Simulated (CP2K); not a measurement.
# GFN2-xTB run of InNH3SCl (SMILES [NH2][In]([SH])[Cl])

Aim: the energy change on altering one bond length of InNH3SCl at GFN2-xTB, from 2 runs. 

Program for the calculation: CP2K 2026.2.

2 further runs of the same task are left out: 2 set aside as unsound or not needed.

## Step 1: Starting point

InNH3SCl has 7 atoms, charge 0, and is taken as a singlet. As SMILES, `[NH2][In]([SH])[Cl]`. Geometry: a GFN2-xTB relaxation, a rough one for these elements and not checked as a minimum. This is one conformer, not always the lowest.

Bond lengths: N1–In2 2.059 Å, In2–S3 2.417 Å, In2–Cl4 2.304 Å, N1–H5 1.017 Å, N1–H6 1.017 Å, S3–H7 1.328 Å. Angles: N1–In2–S3 124.6°, N1–In2–Cl4 119.1°, S3–In2–Cl4 115.7°, In2–N1–H5 111.8°, In2–N1–H6 111.1°, In2–S3–H7 90.5°, H5–N1–H6 107.4°.

## Step 2: Energy and forces at GFN2-xTB

run.inp reads:

```
&FORCE_EVAL
 METHOD QS
 &DFT
  CHARGE 0
  MULTIPLICITY 1
  ! Quickstep
  &QS
   METHOD XTB
   EPS_DEFAULT 1.0E-10
   &XTB
    GFN_TYPE TBLITE
    &TBLITE
     METHOD GFN2
    &END
    CHECK_ATOMIC_CHARGES F
   &END
  &END
  ! isolated system
  &POISSON
   PERIODIC NONE
   POISSON_SOLVER ANALYTIC
  &END
  ! SCF settings
  &SCF
   SCF_GUESS ATOMIC
   EPS_SCF 1.0E-06
   MAX_SCF 150
   ADDED_MOS 2
   &DIAGONALIZATION
    ALGORITHM STANDARD
   &END
   &MIXING
    METHOD DIRECT_P_MIXING
    ALPHA 0.4
   &END
   &SMEAR ON
    METHOD FERMI_DIRAC
    ELECTRONIC_TEMPERATURE [K] 300
   &END
  &END
  ! extra output
  &PRINT
   &MOMENTS
    PERIODIC F
    REFERENCE COM
    MAX_MOMENT 1
   &END
   &MO ON
    ENERGIES T
    OCCUPATION_NUMBERS T
    NDIGITS 6
    &EACH
     QS_SCF 0
    &END
    ADD_LAST NUMERIC
   &END
   &HIRSHFELD OFF
   &END
  &END
 &END
 &SUBSYS
  ! vacuum box
  &CELL
   ABC [angstrom] 11.9 12 10.7
   PERIODIC NONE
  &END
  &COORD
   N     -0.862770     1.549370    -0.224200
   In     0.045440    -0.296840    -0.142330
   S      2.041250    -0.788900     1.128600
   Cl    -0.663580    -1.960270    -1.569480
   H     -0.802510     2.039730     0.664340
   H     -1.848650     1.463100    -0.457620
   H      2.090820    -2.006190     0.600680
  &END
  &TOPOLOGY
   &CENTER_COORDINATES
   &END
  &END
 &END
 ! extra output
 &PRINT
  &FORCES ON
  &END
 &END
&END
&GLOBAL
 PROJECT_NAME run
 RUN_TYPE ENERGY_FORCE
 PRINT_LEVEL MEDIUM
&END
```

Launch:

```bash
$ OMP_NUM_THREADS=1 cp2k.psmp run.inp > run.out
```

The log of the run:

```text
CP2K| version string:                                       CP2K version 2026.2
[...]
 GLOBAL| Method name                                                        CP2K
[...]
 GLOBAL| Run type                                                   ENERGY_FORCE
[...]
                             - Atoms:                                          7
[...]
                             - Spherical basis functions:                     34
[...]
 Number of electrons:                                                         24
[...]
  *** SCF run converged in    20 steps ***
[...]
  Fermi energy:                                                -0.34413645816454
[...]
 TB_DIPOLE| Moment [Debye]         -0.52728168       0.69464205       1.06279968
 TB_DIPOLE| Derivative [a.u.]       0.00000000       0.00000000       0.00000000
[...]
 ENERGY| Total FORCE_EVAL ( QS ) energy [hartree]            -13.531819308274846
 FORCES| Atomic forces [hartree/bohr]
 FORCES|   Atom     x               y               z               |f|
 FORCES|      1 -3.45091713E-04  1.80726698E-04  2.39702225E-04   4.57392158E-04
 FORCES|      2 -9.04307384E-05  2.61282512E-05 -2.90629278E-05   9.85142514E-05
 FORCES|      3  4.03115235E-05  2.12136577E-04  8.95625078E-05   2.33769949E-04
 FORCES|      4  2.65858258E-05  2.61788504E-05  7.32542934E-06   3.80236802E-05
 FORCES|      5 -7.00388880E-05 -2.25327825E-04 -4.01818339E-04   4.65978596E-04
 FORCES|      6  4.23641062E-04  3.22390947E-05  1.59108889E-04   4.53681328E-04
 FORCES|      7  1.50229278E-05 -2.52081646E-04 -6.48177848E-05   2.60714767E-04
 FORCES| Sum    -3.29123122E-17 -4.82469967E-18  1.78486783E-17
 FORCES| Total atomic force                                       3.77501435E-17
[...]
```

Wall time 0.24 s (1 thread of Arm Neoverse V2, shared host).

## Step 3: The distorted shape at the same level

job.inp reads:

```
&GLOBAL
   PROJECT job
   RUN_TYPE ENERGY_FORCE
   PRINT_LEVEL MEDIUM
&END GLOBAL

&FORCE_EVAL
   METHOD QS
   &DFT
      CHARGE 0
      MULTIPLICITY 1
      &QS
         METHOD XTB
         EPS_DEFAULT 1.0E-10
         &XTB
            GFN_TYPE TBLITE
            &TBLITE
               METHOD GFN2
            &END TBLITE
            CHECK_ATOMIC_CHARGES F
         &END XTB
      &END QS
      &POISSON
         PERIODIC NONE
         POISSON_SOLVER ANALYTIC
      &END POISSON
      &SCF
         SCF_GUESS ATOMIC
         EPS_SCF 1.0E-06
         MAX_SCF 150
         ADDED_MOS 2
         &DIAGONALIZATION
            ALGORITHM STANDARD
         &END DIAGONALIZATION
         &MIXING
            METHOD DIRECT_P_MIXING
            ALPHA 0.4
         &END MIXING
         &SMEAR ON
            METHOD FERMI_DIRAC
            ELECTRONIC_TEMPERATURE [K] 300
         &END SMEAR
      &END SCF
      # extra output
      &PRINT
         &MOMENTS
            PERIODIC F
            REFERENCE COM
            MAX_MOMENT 1
         &END MOMENTS
         &MO ON
            ENERGIES T
            OCCUPATION_NUMBERS T
            NDIGITS 6
            &EACH
               QS_SCF 0
            &END EACH
            ADD_LAST NUMERIC
         &END MO
         &HIRSHFELD OFF
         &END HIRSHFELD
      &END PRINT
   &END DFT
   &SUBSYS
      # vacuum box
      &CELL
         ABC [angstrom] 11.8 12 10.7
         PERIODIC NONE
      &END CELL
      &COORD
         N     -0.961379     1.540741    -0.247547
         In    -0.053169    -0.305469    -0.165677
         S      1.942641    -0.797529     1.105253
         Cl    -0.762189    -1.968899    -1.592827
         H     -0.901119     2.031101     0.640993
         H     -1.848650     1.463100    -0.457620
         H      1.992211    -2.014819     0.577333
      &END COORD
      &TOPOLOGY
         &CENTER_COORDINATES
         &END CENTER_COORDINATES
      &END TOPOLOGY
   &END SUBSYS
   &PRINT
      &FORCES ON
      &END FORCES
   &END PRINT
&END FORCE_EVAL
```

Launch:

```bash
$ OMP_NUM_THREADS=1 cp2k.psmp -i job.inp > job.out 2>&1
```

The log of the run:

```text
CP2K| version string:                                       CP2K version 2026.2
[...]
 GLOBAL| Method name                                                        CP2K
[...]
 GLOBAL| Run type                                                   ENERGY_FORCE
[...]
                             - Atoms:                                          7
[...]
                             - Spherical basis functions:                     34
[...]
 Number of electrons:                                                         24
[...]
  *** SCF run converged in    20 steps ***
[...]
  Fermi energy:                                                -0.34473020717778
[...]
 TB_DIPOLE| Moment [Debye]         -0.49464552       0.64129878       1.04428485
 TB_DIPOLE| Derivative [a.u.]       0.00000000       0.00000000       0.00000000
[...]
 ENERGY| Total FORCE_EVAL ( QS ) energy [hartree]            -13.522247663389800
 FORCES| Atomic forces [hartree/bohr]
 FORCES|   Atom     x               y               z               |f|
 FORCES|      1  1.06704906E-01  8.82599753E-03  2.82748947E-02   1.10739807E-01
 FORCES|      2  1.04841820E-03  1.76270316E-04  1.16660063E-04   1.06951462E-03
 FORCES|      3 -2.08146002E-04  2.02414098E-04 -3.73276672E-05   2.92727826E-04
 FORCES|      4 -1.12378485E-04  1.26498471E-04 -1.28638204E-05   1.69694623E-04
 FORCES|      5  2.67459744E-03  5.06148318E-04  4.29124394E-04   2.75568600E-03
 FORCES|      6 -1.10137376E-01 -9.62113626E-03 -2.87562899E-02   1.14235423E-01
 FORCES|      7  2.99787169E-05 -2.16192473E-04 -1.41978006E-05   2.18722395E-04
 FORCES| Sum     4.49605088E-17 -3.27971157E-17 -1.03304138E-17
 FORCES| Total atomic force                                       5.66022579E-17
[...]
```

Run time: 0.24 s. Hardware: 1 thread of Arm Neoverse V2, shared host.

## Step 4: Summary of results

Level: GFN2-xTB.

| quantity | value |
| --- | --- |
| first shape: total energy | -13.53182 Eh |
| first shape: dipole moment (from atomic charges alone) | 1.37 D |
| first shape: HOMO energy | -11.01 eV |
| first shape: LUMO energy | -8.47 eV |
| first shape: HOMO–LUMO gap | 2.54 eV |
| first shape: largest force on an atom | 0.024 eV/Å |
| distorted shape: total energy | -13.52225 Eh |
| distorted shape: dipole moment (from atomic charges alone) | 1.32 D |
| distorted shape: HOMO energy | -11.01 eV |
| distorted shape: LUMO energy | -8.48 eV |
| distorted shape: HOMO–LUMO gap | 2.53 eV |
| distorted shape: largest force on an atom | 5.874 eV/Å |
| energy change with the N1–H6 bond shortened from 1.017 to 0.915 Å | 0.260 eV |

In words: With the N1–H6 bond shortened from 1.017 to 0.915 Å the energy rises by 0.26 eV (6.0 kcal/mol). The dipole (first shape) comes from point charges on the atoms alone, without atomic dipoles, so it is partial. The dipole (distorted shape) comes from point charges on the atoms alone, without atomic dipoles, so it is partial.
